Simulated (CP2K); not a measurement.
# PM3 run of GeN2H6O (SMILES [NH2][GeH]([NH2])[OH])

What is the energy change on altering one bond length of GeN2H6O at PM3? 

Program for the calculation: CP2K 2026.2.

4 further runs of the same task are left out: 4 set aside as unsound or not needed.

**1. Starting point**

GeN2H6O: 10 atoms, total charge 0, spin state singlet. SMILES: `[NH2][GeH]([NH2])[OH]`. Geometry: a GFN2-xTB relaxation, a rough one for these elements and not checked as a minimum. This is one conformer, not always the lowest.

Bond lengths: N1–Ge2 1.808 Å, Ge2–N3 1.797 Å, Ge2–O4 1.757 Å, N1–H5 1.008 Å, N1–H6 1.010 Å, Ge2–H7 1.513 Å, N3–H8 1.009 Å, N3–H9 1.009 Å, O4–H10 0.953 Å. Some angles: N1–Ge2–N3 106.0°, N1–Ge2–O4 114.9°, N3–Ge2–O4 101.3°, N1–Ge2–H7 106.8°, N3–Ge2–H7 119.5°, O4–Ge2–H7 108.7°, Ge2–N1–H5 118.9°, Ge2–N1–H6 115.4°, Ge2–N3–H8 115.6°, Ge2–N3–H9 117.1°.

**2. Energy and forces at PM3**

The input, run.inp:

```
&GLOBAL
  PROJECT run
  RUN_TYPE ENERGY_FORCE
  PRINT_LEVEL MEDIUM
&END GLOBAL

&FORCE_EVAL
  METHOD QS
  &DFT
    &QS
      METHOD PM3
      EPS_DEFAULT 1.0E-10
      &SE
        &COULOMB
          CUTOFF [angstrom] 50
          RC_RANGE [angstrom] 0
        &END COULOMB
        &EXCHANGE
          CUTOFF [angstrom] 50
          RC_RANGE [angstrom] 0
        &END EXCHANGE
      &END SE
    &END QS
    &POISSON
      PERIODIC NONE
      POISSON_SOLVER ANALYTIC
    &END POISSON
    &SCF
      SCF_GUESS ATOMIC
      EPS_SCF 1.0E-06
      MAX_SCF 100
      ADDED_MOS 2
      &DIAGONALIZATION
        ALGORITHM STANDARD
      &END DIAGONALIZATION
      &MIXING
        METHOD DIRECT_P_MIXING
        ALPHA 0.4
      &END MIXING
    &END SCF
    &PRINT
      &MOMENTS
        PERIODIC F
        REFERENCE COM
        MAX_MOMENT 1
      &END MOMENTS
      &MO ON
        ENERGIES T
        OCCUPATION_NUMBERS T
        NDIGITS 6
        &EACH
          QS_SCF 0
        &END EACH
        ADD_LAST NUMERIC
      &END MO
      &HIRSHFELD OFF
      &END HIRSHFELD
    &END PRINT
  &END DFT
  &SUBSYS
    &CELL
      ABC 13.4 12.7 13.3
      PERIODIC NONE
    &END CELL
    &COORD
      N     -1.440050     0.567290    -0.458560
      Ge     0.147240    -0.278100    -0.271530
      N      0.307970    -0.650990     1.478930
      O      1.559870     0.731610    -0.539200
      H     -1.723690     0.874290    -1.376110
      H     -1.616750     1.308360     0.203850
      H      0.161750    -1.408070    -1.278200
      H      1.236270    -0.894950     1.790010
      H     -0.356430    -1.299310     1.873630
      H      1.723830     1.049870    -1.422820
    &END COORD
    &TOPOLOGY
      &CENTER_COORDINATES
      &END CENTER_COORDINATES
    &END TOPOLOGY
  &END SUBSYS
  &PRINT
    &FORCES ON
    &END FORCES
  &END PRINT
&END FORCE_EVAL
```

The run is started by

```sh
$ OMP_NUM_THREADS=1 cp2k.psmp -i run.inp -o run.out
```

Log:

```text
CP2K| version string:                                       CP2K version 2026.2
[...]
 GLOBAL| Method name                                                        CP2K
[...]
 GLOBAL| Run type                                                   ENERGY_FORCE
[...]
                             - Atoms:                                         10
[...]
                             - Spherical basis functions:                     22
[...]
 Number of electrons:                                                         26
[...]
     1 P_Mix/Diag. 0.40E+00    0.0     0.78950145       -23.5871800661 -2.36E+01
[...]
    18 DIIS/Diag.  0.11E-06    0.0     0.00000027       -29.3891319391 -3.60E-12
  *** SCF run converged in    18 steps ***
  Core-core repulsion energy [eV]:                           1535.78022161262425
  Core Hamiltonian energy [eV]:                             -1277.86933357261478
  Two-electron integral energy [eV]:                        -2115.25967689007348
  Electronic energy [eV]:                                   -2335.49917201765129
  Total energy [eV]:                                         -799.71895040502727
  Atomic reference energy [eV]:                               796.84551866375659
  Heat of formation [kcal/mol]:                               -66.26291536126833
[...]
 SE_DIPOLE| Moment [Debye]          0.47441876       0.67739474       1.08896081
 SE_DIPOLE| Derivative [a.u.]       0.00000000       0.00000000       0.00000000
 ENERGY| Total FORCE_EVAL ( QS ) energy [hartree]            -29.389131939070715
 FORCES| Atomic forces [hartree/bohr]
 FORCES|   Atom     x               y               z               |f|
 FORCES|      1 -4.08549810E-02  2.84324256E-02 -2.74603302E-03   4.98505065E-02
 FORCES|      2  1.04610718E-03 -2.61845628E-02 -4.11737709E-02   4.88057894E-02
 FORCES|      3  5.13661672E-03 -1.93076637E-02  5.72974795E-02   6.06809020E-02
 FORCES|      4  3.31995983E-02  2.76665900E-02 -1.61765179E-02   4.61446991E-02
 FORCES|      5  5.66181433E-03 -4.26803920E-03  8.04207493E-03   1.07213464E-02
 FORCES|      6  1.49613261E-03 -6.45771439E-03 -6.25161944E-03   9.11170860E-03
 FORCES|      7 -1.56992550E-03 -4.16939960E-03 -1.43827861E-03   4.68158141E-03
 FORCES|      8 -8.33151687E-03  2.77429687E-03 -3.16035543E-03   9.33267073E-03
 FORCES|      9  6.20978444E-03  5.61592415E-03 -4.87845431E-03   9.69016736E-03
 FORCES|     10 -1.99363017E-03 -4.10185697E-03  1.04854752E-02   1.14343772E-02
 FORCES| Sum    -4.14598911E-16  1.38777878E-16 -1.11022302E-16
 FORCES| Total atomic force                                       4.51084812E-16
[...]
```

It took 0.22 s on 1 thread of Arm Neoverse V2, shared host.

**3. The distorted shape**

The input, qs.inp:

```
&GLOBAL
  PROJECT qs
  RUN_TYPE ENERGY_FORCE
  PRINT_LEVEL MEDIUM
&END GLOBAL

&FORCE_EVAL
  METHOD QS
  &DFT
    CHARGE 0
    MULTIPLICITY 1
    ! Quickstep
    &QS
      METHOD PM3
      EPS_DEFAULT 1.0E-10
      &SE
        &COULOMB
          CUTOFF [angstrom] 50
          RC_RANGE [angstrom] 0
        &END COULOMB
        &EXCHANGE
          CUTOFF [angstrom] 50
          RC_RANGE [angstrom] 0
        &END EXCHANGE
      &END SE
    &END QS
    ! cluster boundary conditions
    &POISSON
      PERIODIC NONE
      POISSON_SOLVER ANALYTIC
    &END POISSON
    &SCF
      SCF_GUESS ATOMIC
      EPS_SCF 1.0E-06
      MAX_SCF 100
      ADDED_MOS 2
      &DIAGONALIZATION
        ALGORITHM STANDARD
      &END DIAGONALIZATION
      &MIXING
        METHOD DIRECT_P_MIXING
        ALPHA 0.4
      &END MIXING
    &END SCF
    &PRINT
      &MOMENTS
        PERIODIC F
        REFERENCE COM
        MAX_MOMENT 1
      &END MOMENTS
      &MO ON
        ENERGIES T
        OCCUPATION_NUMBERS T
        NDIGITS 6
        &EACH
          QS_SCF 0
        &END EACH
        ADD_LAST NUMERIC
      &END MO
      &HIRSHFELD OFF
      &END HIRSHFELD
    &END PRINT
  &END DFT
  &SUBSYS
    &CELL
      ABC [angstrom] 13.5 12.7 13.4
      PERIODIC NONE
    &END CELL
    &COORD
      N     -1.383327     0.505896    -0.275067
      Ge     0.203963    -0.339494    -0.088037
      N      0.364693    -0.712384     1.662423
      O      1.616593     0.670216    -0.355707
      H     -1.723690     0.874290    -1.376110
      H     -1.560027     1.246966     0.387343
      H      0.218473    -1.469464    -1.094707
      H      1.292993    -0.956344     1.973503
      H     -0.299707    -1.360704     2.057123
      H      1.780553     0.988476    -1.239327
    &END COORD
    &TOPOLOGY
      &CENTER_COORDINATES
      &END CENTER_COORDINATES
    &END TOPOLOGY
  &END SUBSYS
  ! extra output
  &PRINT
    &FORCES ON
    &END FORCES
  &END PRINT
&END FORCE_EVAL
```

The run is started by

```sh
$ OMP_NUM_THREADS=1 cp2k.psmp qs.inp > qs.out
```

Log:

```text
CP2K| version string:                                       CP2K version 2026.2
[...]
 GLOBAL| Method name                                                        CP2K
[...]
 GLOBAL| Run type                                                   ENERGY_FORCE
[...]
                             - Atoms:                                         10
[...]
                             - Spherical basis functions:                     22
[...]
 Number of electrons:                                                         26
[...]
     1 P_Mix/Diag. 0.40E+00    0.0     0.79013154       -23.6564226181 -2.37E+01
[...]
    18 DIIS/Diag.  0.11E-06    0.0     0.00000022       -29.3646899570 -3.57E-12
  *** SCF run converged in    18 steps ***
  Core-core repulsion energy [eV]:                           1526.38664734613803
  Core Hamiltonian energy [eV]:                             -1276.39283915610213
  Two-electron integral energy [eV]:                        -2098.09531687988510
  Electronic energy [eV]:                                   -2325.44049759604468
  Total energy [eV]:                                         -799.05385024990665
  Atomic reference energy [eV]:                               796.84551866375659
  Heat of formation [kcal/mol]:                               -50.92534020591287
[...]
 SE_DIPOLE| Moment [Debye]          0.41870102       0.65755094       1.09062762
 SE_DIPOLE| Derivative [a.u.]       0.00000000       0.00000000       0.00000000
 ENERGY| Total FORCE_EVAL ( QS ) energy [hartree]            -29.364689957044874
 FORCES| Atomic forces [hartree/bohr]
 FORCES|   Atom     x               y               z               |f|
 FORCES|      1 -6.03388313E-02  4.95656187E-02 -6.84157460E-02   1.03818300E-01
 FORCES|      2 -3.59787760E-03 -2.31989305E-02 -4.45543979E-02   5.03609916E-02
 FORCES|      3  5.03581189E-03 -1.92895755E-02  5.73610835E-02   6.07267735E-02
 FORCES|      4  3.31666718E-02  2.76524055E-02 -1.61346449E-02   4.60978352E-02
 FORCES|      5  3.10847789E-02 -2.67553699E-02  8.66024661E-02   9.58232771E-02
 FORCES|      6  3.29036257E-04 -8.00216022E-03 -1.57863197E-02   1.77017153E-02
 FORCES|      7 -1.52993471E-03 -4.27610723E-03 -1.46893943E-03   4.77321447E-03
 FORCES|      8 -8.30612553E-03  2.79695862E-03 -3.17640276E-03   9.32224400E-03
 FORCES|      9  6.20378220E-03  5.61780749E-03 -4.89612485E-03   9.69632472E-03
 FORCES|     10 -2.04731193E-03 -4.11064687E-03  1.04690259E-02   1.14319468E-02
 FORCES| Sum     4.02455846E-16 -2.77555756E-17  1.11022302E-16
 FORCES| Total atomic force                                       4.18410124E-16
[...]
```

It took 0.22 s on 1 thread of Arm Neoverse V2, shared host.

**4. Summary of results**

Level: PM3.

```
                                                         quantity           value
                                        first shape: total energy    -29.38913 Eh
                                       first shape: dipole moment          1.37 D
                                         first shape: HOMO energy        -9.03 eV
                                         first shape: LUMO energy         0.33 eV
                                       first shape: HOMO–LUMO gap         9.35 eV
           first shape: heat of formation at this unrelaxed shape  -66.3 kcal/mol
                            first shape: largest force on an atom      3.120 eV/Å
                                    distorted shape: total energy    -29.36469 Eh
                                   distorted shape: dipole moment          1.34 D
                                     distorted shape: HOMO energy        -9.04 eV
                                     distorted shape: LUMO energy         0.33 eV
                                   distorted shape: HOMO–LUMO gap         9.37 eV
       distorted shape: heat of formation at this unrelaxed shape  -50.9 kcal/mol
                        distorted shape: largest force on an atom      5.339 eV/Å
energy change with the N1–H5 bond stretched from 1.008 to 1.210 Å        0.665 eV
```

With the N1–H5 bond stretched from 1.008 to 1.210 Å the energy rises by 0.67 eV (64.2 kJ/mol). The first shape isn't relaxed at this level, so the change isn't measured from a minimum. The largest force (first shape) is 3.12 eV/Å: the shape isn't a stationary point for this species at this level.
